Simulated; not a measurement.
# Zr3F2: from a guess to a relaxed structure, part 2 of 3

Where does this trial cell of Zr3F2 go when cell and atoms are let free?

DFT PBE, scalar-relativistic, plane waves, PAW.

### 3 Rough relaxation on the coarse mesh

Input file input.yaml:

```yaml
crystal:
  lattice:
    - [-2.7588538, 2.7588538, 2.59538322]
    - [2.7588538, -2.7588538, 2.59538322]
    - [2.7588538, 2.7588538, -2.59538322]
  atoms:
    - { symbol: Zr, position: [0.75, 0.25, 0.5] }
    - { symbol: Zr, position: [0.25, 0.75, 0.5] }
    - { symbol: Zr, position: [0.5, 0.5, 0.0] }
    - { symbol: F, position: [0.17068518, 0.17068518, 0.0] }
    - { symbol: F, position: [0.82931482, 0.82931482, 0.0] }
basis:
  ecutwfc: 420
kpoints:
  mp_grid: { grid: [4, 4, 4] }
hamiltonian:
  xc: pbe
scf:
  occupations: { method: gaussian, width: 0.1 }
  lower_state_search: "off"
output:
  forces: true
  stress: true
  eigenvalues: true
relax:
  adjacent_minimum: "off"
  f_tol: 0.04
  max_steps: 70
  cell: { stress_tol: 0.4 }
```

Started as:

```
$ dft run input.yaml --threads 1 --pin off --max-ram 2560MiB --backend cpu --events-out ev --progress --plain --runs-dir out
```

The log of the run:

```text
Warning: RAYON_NUM_THREADS=1 ignored (pool sized by the plan → 1); use --threads N
Engine: dft, aarch64-unknown-linux-gnu
Pseudopotentials: kind: paw
Pseudopotential: Zr, paw, valence charge 12, recommended cutoff 420 eV (normal), Zr.paw
Pseudopotential: F, paw, valence charge 7, recommended cutoff 420 eV (normal), F.paw
Functional definition: PBE
  parameter kappa = 0.804
  parameter beta = 0.06672455060314922
  exchange = pbe_x(kappa = kappa, mu = beta*pi^2/3)
  correlation = pbe_c(beta = beta)
Crystal: 5 atoms, lattice volume = 79.017 Å³
Basis set: ecut = 420 eV, 1545 PW (Γ), exchange–correlation on 64×64×64 points (8 copies of the dense FFT grid, shifted against one another)
Bands: 30, of which v1, the nominal top of the filled ones, is band 25 counted from 1 (24 counted from 0)
Symmetry: 16 space group operations
Space group: I4/mmm (ITA 139), of the structure as read, at distance tolerance 4.3e-5 Å
k-points: 13 of 64
Non-local potential: Zr, projectors of the file, l = 0: 3, l = 1: 2, l = 2: 2, l = 3: 2
Non-local potential: F, projectors of the file, l = 0: 2, l = 1: 2, l = 2: 1
PAW form: soft (Blöchl's): semilocal exchange-correlation on the pseudo side does not see the compensation charge
PAW one-centre angular grid: Zr, 590 points (default); XC on 64 Gauss nodes
PAW one-centre angular grid: F, 110 points (default); XC on 64 Gauss nodes
Initial density: superposition of atomic densities (neutral atoms: chi_scale 0, normalization atom), corrected by the library's trained network
Initial wavefunctions: pseudopotential atomic-orbital guess
Functional: x = pbe(κ = 0.804, μ = 0.2195149727645171), c = pbe(β = 0.06672455060314922)
SCF iter   1: F=—  HF=-14162.256209 eV  |F-HF|=—  |Δ(HF+E_count)|=         —  Δρ=1.12e-2  dr2=1.10e-1  ethr=1.77e-3  ⟨swp⟩=4.8  Hψ=1588  notcnv=0
preconditioner: auto → Kerker (q_TF=auto, 2.528 Å⁻¹)  [metal: Δε(μ)=0.088 eV  Ē_g=6.353 eV  σ=0.100 eV  W_gap=0.40  n_scr=18 (ndim 8)  ℏωp=19.6 eV  f_vac=0.000  D(μ)=2.96/eV (n_scr^D=18)]
SCF iter   2: F=—  HF=-14162.236822 eV  |F-HF|=—  |Δ(HF+E_count)|=   1.94e-2  Δρ=5.96e-3  dr2=2.71e-2  ethr=2.20e-4  ⟨swp⟩=1.2  Hψ=499  notcnv=0  defer=1
SCF iter   3: F=—  HF=-14162.231312 eV  |F-HF|=—  |Δ(HF+E_count)|=   5.51e-3  Δρ=1.64e-3  dr2=1.70e-3  ethr=5.42e-5  ⟨swp⟩=2.2  Hψ=546  notcnv=0  defer=2
SCF iter   4: F=—  HF=-14162.230998 eV  |F-HF|=—  |Δ(HF+E_count)|=   3.14e-4  Δρ=7.14e-4  dr2=2.74e-4  ethr=3.41e-6  ⟨swp⟩=2.1  Hψ=595  notcnv=0  defer=2
SCF iter   5: F=—  HF=-14162.230961 eV  |F-HF|=—  |Δ(HF+E_count)|=   3.64e-5  Δρ=1.72e-4  dr2=2.20e-5  ethr=5.47e-7  ⟨swp⟩=2.0  Hψ=500  notcnv=0  defer=2
SCF iter   6: F=—  HF=-14162.230914 eV  |F-HF|=—  |Δ(HF+E_count)|=   4.73e-5  Δρ=3.33e-5  dr2=9.84e-7  ethr=4.41e-8  ⟨swp⟩=2.6  Hψ=608  notcnv=0  defer=5
SCF iter   7: F=-14162.230914 eV  HF=-14162.230914 eV  |F-HF|=1.55e-8  |Δ(HF+E_count)|=   2.84e-7  Δρ=7.86e-6  dr2=6.16e-8  ethr=2.00e-10  ⟨swp⟩=7.8  Hψ=1678  notcnv=0
SCF 1 converged in 7 iterations: F = -14162.230914 eV  dr2 = 6.16e-8
relax step   1: F+E_penalty+E_count = -14162.23091441 eV  Δ(F+E_penalty+E_count) = +0.000e0 eV  max|allowed force component| = 4.678e0 eV/Å  Δτ_max = 0.0000 Å  P = +50.499 GPa  Ω = 79.017 Å³  (7 SCF iters, dr2 threshold 1.00e-7 eV, accepted)
Crystal: 5 atoms, lattice volume = 84.438 Å³
Basis set: ecut = 420 eV, 1633 PW (Γ), exchange–correlation on 64×64×64 points (8 copies of the dense FFT grid, shifted against one another)
Initial density: handed on by an earlier stage of this run
Initial wavefunctions: those handed on with the density
iter 1 solved again at ethr=6.90e-4 eV; its pass at ethr=3.10e-3 eV (dr2=3.45e-1 eV) is discarded
SCF iter   1: F=—  HF=-14164.741133 eV  |F-HF|=—  |Δ(HF+E_count)|=         —  Δρ=1.46e-2  dr2=3.49e-1  ethr=6.90e-4  ⟨swp⟩=1.0  Hψ=2011  notcnv=0
preconditioner: auto → Kerker (q_TF=auto, 2.500 Å⁻¹)  [metal: Δε(μ)=0.003 eV  Ē_g=6.288 eV  σ=0.100 eV  W_gap=0.02  n_scr=18 (ndim 8)  ℏωp=19.0 eV  f_vac=0.000  D(μ)=5.91/eV (n_scr^D=54)]
SCF iter   2: F=—  HF=-14164.665756 eV  |F-HF|=—  |Δ(HF+E_count)|=   7.54e-2  Δρ=9.03e-3  dr2=1.32e-1  ethr=6.90e-4  ⟨swp⟩=1.9  Hψ=435  notcnv=0
SCF iter   3: F=—  HF=-14164.619345 eV  |F-HF|=—  |Δ(HF+E_count)|=   4.64e-2  Δρ=4.62e-3  dr2=2.45e-2  ethr=2.64e-4  ⟨swp⟩=2.0  Hψ=692  notcnv=0  defer=2
SCF iter   4: F=—  HF=-14164.613553 eV  |F-HF|=—  |Δ(HF+E_count)|=   5.79e-3  Δρ=1.67e-3  dr2=2.18e-3  ethr=4.91e-5  ⟨swp⟩=2.0  Hψ=501  notcnv=0  defer=2
SCF iter   5: F=—  HF=-14164.613352 eV  |F-HF|=—  |Δ(HF+E_count)|=   2.00e-4  Δρ=3.45e-4  dr2=1.33e-4  ethr=4.36e-6  ⟨swp⟩=2.0  Hψ=540  notcnv=0  defer=2
SCF iter   6: F=—  HF=-14164.613298 eV  |F-HF|=—  |Δ(HF+E_count)|=   5.38e-5  Δρ=1.12e-4  dr2=1.24e-5  ethr=2.65e-7  ⟨swp⟩=2.0  Hψ=450  notcnv=0  defer=3
SCF iter   7: F=-14164.613299 eV  HF=-14164.613299 eV  |F-HF|=3.27e-8  |Δ(HF+E_count)|=   7.67e-7  Δρ=2.69e-5  dr2=4.30e-7  ethr=1.00e-9  ⟨swp⟩=5.1  Hψ=1789  notcnv=0
the search or the solves at the SCF's close seem to have found levels that the self-consistency loop had missed (the run counts 1). By its estimate they hold under 1e-12 electrons; where the run keeps them, the occupations were computed again with them
SCF 2 converged in 7 iterations: F = -14164.613299 eV  dr2 = 4.30e-7
relax step   2: F+E_penalty+E_count = -14164.61329924 eV  Δ(F+E_penalty+E_count) = -2.382e0 eV  max|allowed force component| = 8.254e-1 eV/Å  Δτ_max = 0.0096 Å  P = +28.056 GPa  Ω = 84.438 Å³  energy of the carried Pulay correction = -9.606e-3 eV  (7 SCF iters, dr2 threshold 5.00e-7 eV, accepted)
Crystal: 5 atoms, lattice volume = 90.775 Å³
Basis set: ecut = 420 eV, 1769 PW (Γ), exchange–correlation on 64×64×64 points (8 copies of the dense FFT grid, shifted against one another)
iter 1 solved again at ethr=1.05e-3 eV; its pass at ethr=3.10e-3 eV (dr2=5.27e-1 eV) is discarded
SCF iter   1: F=—  HF=-14166.027110 eV  |F-HF|=—  |Δ(HF+E_count)|=         —  Δρ=1.66e-2  dr2=5.34e-1  ethr=1.05e-3  ⟨swp⟩=1.0  Hψ=1975  notcnv=0
preconditioner: auto → Kerker (q_TF=auto, 2.470 Å⁻¹)  [metal: Δε(μ)=0.075 eV  Ē_g=6.008 eV  σ=0.100 eV  W_gap=0.38  n_scr=18 (ndim 8)  ℏωp=18.3 eV  f_vac=0.000  D(μ)=5.46/eV (n_scr^D=54)]
SCF iter   2: F=—  HF=-14165.916808 eV  |F-HF|=—  |Δ(HF+E_count)|=   1.10e-1  Δρ=9.36e-3  dr2=1.59e-1  ethr=1.05e-3  ⟨swp⟩=2.0  Hψ=579  notcnv=0
preconditioner: auto → Resta (q_TF=auto, 2.470 Å⁻¹)  ε∞=10.8  [insulator: Δε(μ)=0.108 eV  Ē_g=5.834 eV  σ=0.100 eV  W_gap=0.52  n_scr=18 (ndim 8)  ℏωp=18.3 eV  f_vac=0.000  D(μ)=4.75/eV (n_scr^D=42)  ε∞_Penn≈10.8]
SCF iter   3: F=—  HF=-14165.862049 eV  |F-HF|=—  |Δ(HF+E_count)|=   5.48e-2  Δρ=3.08e-3  dr2=2.58e-2  ethr=3.18e-4  ⟨swp⟩=2.1  Hψ=668  notcnv=0
SCF iter   4: F=—  HF=-14165.854865 eV  |F-HF|=—  |Δ(HF+E_count)|=   7.18e-3  Δρ=1.22e-3  dr2=1.50e-3  ethr=5.17e-5  ⟨swp⟩=2.0  Hψ=519  notcnv=0
SCF iter   5: F=—  HF=-14165.854983 eV  |F-HF|=—  |Δ(HF+E_count)|=   1.18e-4  Δρ=2.18e-4  dr2=4.97e-5  ethr=3.00e-6  ⟨swp⟩=2.0  Hψ=527  notcnv=0
SCF iter   6: F=—  HF=-14165.854942 eV  |F-HF|=—  |Δ(HF+E_count)|=   4.16e-5  Δρ=5.45e-5  dr2=3.43e-6  ethr=9.94e-8  ⟨swp⟩=2.0  Hψ=531  notcnv=0  defer=3
SCF iter   7: F=-14165.854942 eV  HF=-14165.854942 eV  |F-HF|=4.96e-8  |Δ(HF+E_count)|=   5.80e-7  Δρ=1.50e-5  dr2=2.01e-7  ethr=1.00e-9  ⟨swp⟩=6.3  Hψ=1682  notcnv=0
SCF 3 converged in 7 iterations: F = -14165.854942 eV  dr2 = 2.01e-7
relax step   3: F+E_penalty+E_count = -14165.85494228 eV  Δ(F+E_penalty+E_count) = -1.242e0 eV  max|allowed force component| = 2.018e-1 eV/Å  Δτ_max = 0.0111 Å  P = +12.646 GPa  Ω = 90.775 Å³  energy of the carried Pulay correction = -2.006e-2 eV  (7 SCF iters, dr2 threshold 5.00e-7 eV, accepted)
[... from here on, the SCF cycles and remarks between the steps are left out ...]
relax step   4: F+E_penalty+E_count = -14166.33768318 eV  Δ(F+E_penalty+E_count) = -4.827e-1 eV  max|allowed force component| = 5.407e-1 eV/Å  Δτ_max = 0.0202 Å  P = +2.682 GPa  Ω = 96.212 Å³  energy of the carried Pulay correction = -2.843e-2 eV  (7 SCF iters, dr2 threshold 5.00e-7 eV, accepted)
relax step   5: F+E_penalty+E_count = -14166.43484782 eV  Δ(F+E_penalty+E_count) = -9.716e-2 eV  max|allowed force component| = 6.637e-1 eV/Å  Δτ_max = 0.0487 Å  P = +1.557 GPa  Ω = 96.375 Å³  energy of the carried Pulay correction = -2.868e-2 eV  (7 SCF iters, dr2 threshold 5.00e-7 eV, accepted)
relax step   6: F+E_penalty+E_count = -14166.46907092 eV  Δ(F+E_penalty+E_count) = -3.422e-2 eV  max|allowed force component| = 1.186e-1 eV/Å  Δτ_max = 0.0032 Å  P = -0.081 GPa  Ω = 95.540 Å³  energy of the carried Pulay correction = -2.743e-2 eV  (6 SCF iters, dr2 threshold 5.00e-7 eV, accepted)
relax step   7: F+E_penalty+E_count = -14166.47312479 eV  Δ(F+E_penalty+E_count) = -4.054e-3 eV  max|allowed force component| = 2.385e-2 eV/Å  Δτ_max = 0.0022 Å  P = +0.182 GPa  Ω = 94.391 Å³  energy of the carried Pulay correction = -2.569e-2 eV  (6 SCF iters, dr2 threshold 5.00e-7 eV, accepted)
relax step   8: F+E_penalty+E_count = -14166.73014930 eV  Δ(F+E_penalty+E_count) = -2.570e-1 eV  max|allowed force component| = 1.974e-1 eV/Å  Δτ_max = 0.0000 Å  P = +3.269 GPa  Ω = 94.391 Å³  stress off target by 7.34e0 GPa  SCF on the basis re-selected at this cell (its energy is not comparable with the rows above)  (7 SCF iters)
relax step   9: F+E_penalty+E_count = -14166.85549998 eV  Δ(F+E_penalty+E_count) = -1.254e-1 eV  max|allowed force component| = 7.175e-4 eV/Å  Δτ_max = 0.0133 Å  P = +1.135 GPa  Ω = 92.446 Å³  energy of the carried Pulay correction = +2.137e-3 eV  (7 SCF iters, dr2 threshold 5.00e-7 eV, accepted)
relax step  10: F+E_penalty+E_count = -14167.01378041 eV  Δ(F+E_penalty+E_count) = -1.583e-1 eV  max|allowed force component| = 1.382e-1 eV/Å  Δτ_max = 0.0137 Å  P = +1.962 GPa  Ω = 88.179 Å³  energy of the carried Pulay correction = +6.155e-3 eV  (7 SCF iters, dr2 threshold 5.00e-7 eV, accepted)
relax step  11: F+E_penalty+E_count = -14167.09129607 eV  Δ(F+E_penalty+E_count) = -7.752e-2 eV  max|allowed force component| = 6.454e-2 eV/Å  Δτ_max = 0.0136 Å  P = +5.065 GPa  Ω = 82.889 Å³  energy of the carried Pulay correction = +8.775e-3 eV  (7 SCF iters, dr2 threshold 5.00e-7 eV, accepted)
relax step  12: F+E_penalty+E_count = -14167.14681370 eV  Δ(F+E_penalty+E_count) = -5.552e-2 eV  max|allowed force component| = 2.145e-2 eV/Å  Δτ_max = 0.0077 Å  P = +1.313 GPa  Ω = 86.620 Å³  energy of the carried Pulay correction = +6.574e-3 eV  (7 SCF iters, dr2 threshold 5.00e-7 eV, accepted)
relax step  13: F+E_penalty+E_count = -14167.15958112 eV  Δ(F+E_penalty+E_count) = -1.277e-2 eV  max|allowed force component| = 1.467e-1 eV/Å  Δτ_max = 0.0274 Å  P = +0.694 GPa  Ω = 87.488 Å³  energy of the carried Pulay correction = +5.601e-3 eV  (7 SCF iters, dr2 threshold 5.00e-7 eV, accepted)
relax step  14: F+E_penalty+E_count = -14167.16097815 eV  Δ(F+E_penalty+E_count) = -1.397e-3 eV  max|allowed force component| = 9.118e-2 eV/Å  Δτ_max = 0.0085 Å  P = -0.307 GPa  Ω = 87.767 Å³  energy of the carried Pulay correction = +5.215e-3 eV  (6 SCF iters, dr2 threshold 5.00e-7 eV, accepted)
relax step  15: F+E_penalty+E_count = -14167.16214223 eV  Δ(F+E_penalty+E_count) = -1.164e-3 eV  max|allowed force component| = 1.471e-3 eV/Å  Δτ_max = 0.0041 Å  P = -0.013 GPa  Ω = 87.758 Å³  energy of the carried Pulay correction = +5.276e-3 eV  (6 SCF iters, dr2 threshold 5.00e-7 eV, accepted)
relax step  16: F+E_penalty+E_count = -14167.21833176 eV  Δ(F+E_penalty+E_count) = -5.619e-2 eV  max|allowed force component| = 3.647e-2 eV/Å  Δτ_max = 0.0000 Å  P = +0.843 GPa  Ω = 87.758 Å³  stress off target by 2.28e0 GPa  SCF on the basis re-selected at this cell (its energy is not comparable with the rows above)  (6 SCF iters)
relax step  17: F+E_penalty+E_count = -14167.23235188 eV  Δ(F+E_penalty+E_count) = -1.402e-2 eV  max|allowed force component| = 4.233e-2 eV/Å  Δτ_max = 0.0174 Å  P = +0.265 GPa  Ω = 88.411 Å³  energy of the carried Pulay correction = -9.911e-4 eV  (7 SCF iters, dr2 threshold 5.00e-7 eV, accepted)
relax step  18: F+E_penalty+E_count = -14167.23511136 eV  Δ(F+E_penalty+E_count) = -2.759e-3 eV  max|allowed force component| = 8.232e-3 eV/Å  Δτ_max = 0.0143 Å  P = +0.018 GPa  Ω = 88.846 Å³  energy of the carried Pulay correction = -1.653e-3 eV  (6 SCF iters, dr2 threshold 5.00e-7 eV, accepted)
iter 1 solved again at ethr=1.34e-8 eV; its pass at ethr=3.10e-3 eV (dr2=6.70e-6 eV) is discarded
SCF iter   1: F=—  HF=-14167.237731 eV  |F-HF|=—  |Δ(HF+E_count)|=         —  Δρ=1.86e-4  dr2=4.28e-6  ethr=1.34e-8  ⟨swp⟩=3.8  Hψ=2813  notcnv=0
preconditioner: auto → Kerker (q_TF=auto, 2.479 Å⁻¹)  [metal: Δε(μ)=0.066 eV  Ē_g=5.907 eV  σ=0.100 eV  W_gap=0.35  n_scr=14 (ndim 8)  ℏωp=18.5 eV  f_vac=0.000  D(μ)=3.49/eV (n_scr^D=26)]
SCF iter   2: F=—  HF=-14167.237718 eV  |F-HF|=—  |Δ(HF+E_count)|=   1.32e-5  Δρ=9.29e-5  dr2=1.12e-6  ethr=8.57e-9  ⟨swp⟩=2.0  Hψ=462  notcnv=0
SCF iter   3: F=—  HF=-14167.237722 eV  |F-HF|=—  |Δ(HF+E_count)|=   4.03e-6  Δρ=1.66e-5  dr2=9.34e-8  ethr=2.25e-9  ⟨swp⟩=2.0  Hψ=493  notcnv=0
SCF iter   4: F=—  HF=-14167.237722 eV  |F-HF|=—  |Δ(HF+E_count)|=   1.24e-7  Δρ=3.70e-6  dr2=2.54e-8  ethr=1.87e-10  ⟨swp⟩=2.0  Hψ=494  notcnv=0
iter 5 did not close the SCF: its close was put off for the readings that it lacked (scf_convergence_deferred on its scf_iter line)
SCF iter   5: F=-14167.237722 eV  HF=-14167.237722 eV  |F-HF|=6.48e-10  |Δ(HF+E_count)|=   1.23e-8  Δρ=9.15e-7  dr2=1.46e-9  ethr=5.08e-11  ⟨swp⟩=2.0  Hψ=529  notcnv=0
SCF iter   6: F=-14167.237722 eV  HF=-14167.237722 eV  |F-HF|=5.09e-11  |Δ(HF+E_count)|=  3.02e-10  Δρ=2.62e-7  dr2=1.04e-10  ethr=2.93e-12  ⟨swp⟩=2.1  Hψ=1278  notcnv=0
SCF 19 converged in 6 iterations: F = -14167.237722 eV  dr2 = 1.04e-10
relax step  19: F+E_penalty+E_count = -14167.23772199 eV  Δ(F+E_penalty+E_count) = -2.611e-3 eV  max|allowed force component| = 9.477e-3 eV/Å  Δτ_max = 0.0000 Å  P = +0.080 GPa  Ω = 88.846 Å³  stress off target by 3.20e-1 GPa  SCF on the basis re-selected at this cell (its energy is not comparable with the rows above)  (6 SCF iters)
basis re-selected at this cell: Δ(F+E_penalty+E_count) = -2.611e-3 eV, ΔP = +0.062 GPa vs the last step (what re-selecting the basis moved, of the pressure what is left beyond the Pulay correction that the steps carried, after the strain that the cell walked since its last selection, with what the two solves' SCF thresholds leave and, on support functions, any second-order correction that the steps lacked; it is no measure of the basis error at this ecutwfc). This SCF's stress stands 3.20e-1 GPa from its target on what of the cell is left free (relax.cell.stress_tol is 4.00e-1 GPa) and its largest allowed force component is 9.48e-3 eV/Å (relax.f_tol is 4.00e-2 eV/Å): within both
SCF converged after 6 iterations
Free energy (F): -14167.237722 eV
Harris-Foulkes:  -14167.237722 eV  (|F-HF|=5.09e-11)
Internal energy: -14167.220254 eV  (E = F + TS)
E sigma→0 (E₀):  -14167.228988 eV
Entropy (-TS):   -0.017468 eV (-3.494 meV/atom)
Fermi energy:    12.577748 eV
--- Per-component energies (eV) ---
  E_band       = -369.183856
  E_kinetic    = 1413.633639
  E_local      = -3203.099654  (includes V_loc(G=0)·N_el)
  E_nonlocal   = 391.398784
  E_hartree    = 1089.143163
  E_xc         = -642.942836
  E_vxc        = -775.435510  (∫ρ·V_xc dr)
  E_paw        = -9263.803413  (= ΣΔE_a)
  E_vpaw       = -373.971496  (= ΣTr[D̂ρ^β])
  E_aug_tail   = 0.004167  (compensation charges beyond the density's cutoff)
  E_ewald      = -3951.554104
  E_smearing   = -0.017468  (= −TS)
  E_closure    = 0.000000  (closes the sum)
  Σ components = -14167.237722   (vs F -14167.237722, Δ=0.00e0)
--- Forces (eV/Å), atoms counted from 1 ---
  atom   1  Zr     0.00000000     0.00000000     0.00000000
  atom   2  Zr     0.00000000    -0.00000000     0.00000000
  atom   3  Zr     0.00000000     0.00000000    -0.00000000
  atom   4  F      0.00000000     0.00000000     0.00947685
  atom   5  F      0.00000000     0.00000000    -0.00947685
  max |Σ_I F_I| component: 1.73e-18 eV/Å
--- Stress (GPa, compression-positive) ---
       -0.040667       0.000000       0.000000
        0.000000      -0.040667      -0.000000
        0.000000       0.000000       0.319987
  P = ⅓ Tr σ = 0.0796 GPa (0.796 kbar)
--- Band table (eV; the first three rows and the last of 13) ---
  k-point 0: bands = ["-36.9291", "-36.8717", "-35.8630", "-15.3770", "-15.1609", "-15.1609", "-15.0011", "-15.0011", "-14.8197", "-14.7424", "-13.8495", "-13.8218", "-13.8218", "-12.6174", "4.1877", "4.5297", "4.5297", "4.8015", "4.8015", "5.4822", "8.7958", "10.0977", "11.7683", "11.7683", "12.5225", "12.6206", "12.7260", "12.7260", "13.8900", "15.1426"]
  k-point 1: bands = ["-36.9137", "-36.8807", "-35.8696", "-15.8685", "-15.3638", "-15.0299", "-14.9774", "-14.8771", "-14.8041", "-14.5861", "-13.8978", "-13.7779", "-13.4584", "-12.5688", "4.0593", "4.1268", "4.3169", "4.3733", "4.5334", "5.4813", "9.7234", "11.0969", "11.4531", "12.0271", "12.5892", "12.7282", "13.0569", "13.1831", "14.3703", "14.8053"]
  k-point 2: bands = ["-36.8981", "-36.8897", "-35.8765", "-16.1107", "-15.6361", "-14.9747", "-14.9074", "-14.8952", "-14.7118", "-14.4258", "-13.8907", "-13.7402", "-13.2403", "-12.5082", "3.7144", "3.7944", "4.0918", "4.2321", "4.2835", "5.4686", "10.7749", "11.1832", "12.2174", "12.2816", "12.4952", "13.0426", "13.0525", "13.6215", "14.1441", "14.9080"]
  k-point 12: bands = ["-36.9095", "-36.8798", "-35.8764", "-15.3685", "-15.2713", "-15.2713", "-14.9331", "-14.9331", "-14.8946", "-14.6870", "-13.8008", "-13.7712", "-13.7712", "-12.6571", "4.1193", "4.5682", "4.5682", "4.8228", "4.8228", "5.5154", "10.5708", "11.0886", "11.4551", "11.4781", "11.4781", "12.4294", "13.5013", "13.7314", "13.7314", "13.9213"]
--- Relaxed structure (16 steps of the walk, 16 accepted, 3 SCFs on fresh bases) ---
  F+E_penalty+E_count = -14167.23772199 eV   max|allowed force component| = 9.477e-3 eV/Å   (the final SCF, on the basis selected at the relaxed cell)
  cell:  # Å, volume = 88.8456 Å³
    - [-2.4627002420624793, 2.4627002420624793, 3.6622918988065667]
    - [2.4627002420624793, -2.4627002420624793, 3.6622918988065667]
    - [2.4627002420624793, 2.4627002420624793, -3.6622918988065667]
  atoms:
    - { symbol: Zr, position: [0.75, 0.25, 0.5] }
    - { symbol: Zr, position: [0.25, 0.75, 0.5] }
    - { symbol: Zr, position: [0.49999999999999994, 0.49999999999999994, -1.3668797087397358e-34] }
    - { symbol: F, position: [0.2030539186609581, 0.2030539186609581, 2.0802301336710995e-34] }
    - { symbol: F, position: [0.7969460813390418, 0.7969460813390418, 1.087763930471178e-35] }
```

It took 53 s on 1 thread of Arm Neoverse V1, shared host; peak memory 0.37 GiB.

Step by step:

```
step  energy from step 1 (eV/cell)  largest force component (eV/Å)  pressure (GPa)  volume (Å³)
   1                        0.0000                          4.6784           50.50        79.02
   2                       -2.3824                          0.8254           28.06        84.44
   3                       -3.6240                          0.2018           12.65        90.77
   4                       -4.1068                          0.5407            2.68        96.21
   5                       -4.2039                          0.6637            1.56        96.37
   6                       -4.2382                          0.1186           -0.08        95.54
   7                       -4.2422                          0.0238            0.18        94.39
   8                       -4.4992                          0.1974            3.27        94.39
   9                       -4.6246                          0.0007            1.14        92.45
  10                       -4.7829                          0.1382            1.96        88.18
  11                       -4.8604                          0.0645            5.07        82.89
  12                       -4.9159                          0.0214            1.31        86.62
  13                       -4.9287                          0.1467            0.69        87.49
  14                       -4.9301                          0.0912           -0.31        87.77
  15                       -4.9312                          0.0015           -0.01        87.76
  16                       -4.9874                          0.0365            0.84        87.76
  17                       -5.0014                          0.0423            0.26        88.41
  18                       -5.0042                          0.0082            0.02        88.85
  19                       -5.0068                          0.0095            0.08        88.85
```

Step 1 is the start. Steps 8, 16, 19 each repeat the geometry before them on a plane-wave basis chosen anew, so the energy can jump there without any move.

Lengths and angles in the start's conventional setting:

|  | before | after | change |
| --- | --- | --- | --- |
| a (Å) | 5.518 | 4.925 | -10.7 % |
| b (Å) | 5.518 | 4.925 | -10.7 % |
| c (Å) | 5.191 | 7.325 | +41.1 % |
| volume (Å³/atom) | 15.80 | 17.77 | +12.4 % |
| shortest distance (Å) | 1.709 | 2.175 | +27.2 % |
| space group (0.01 Å) | I4/mmm | I4/mmm | same |

Forces and stress were held to the start's 16 operations: a distortion of lower symmetry was not tested.

(Continued in part 3 of 3.)
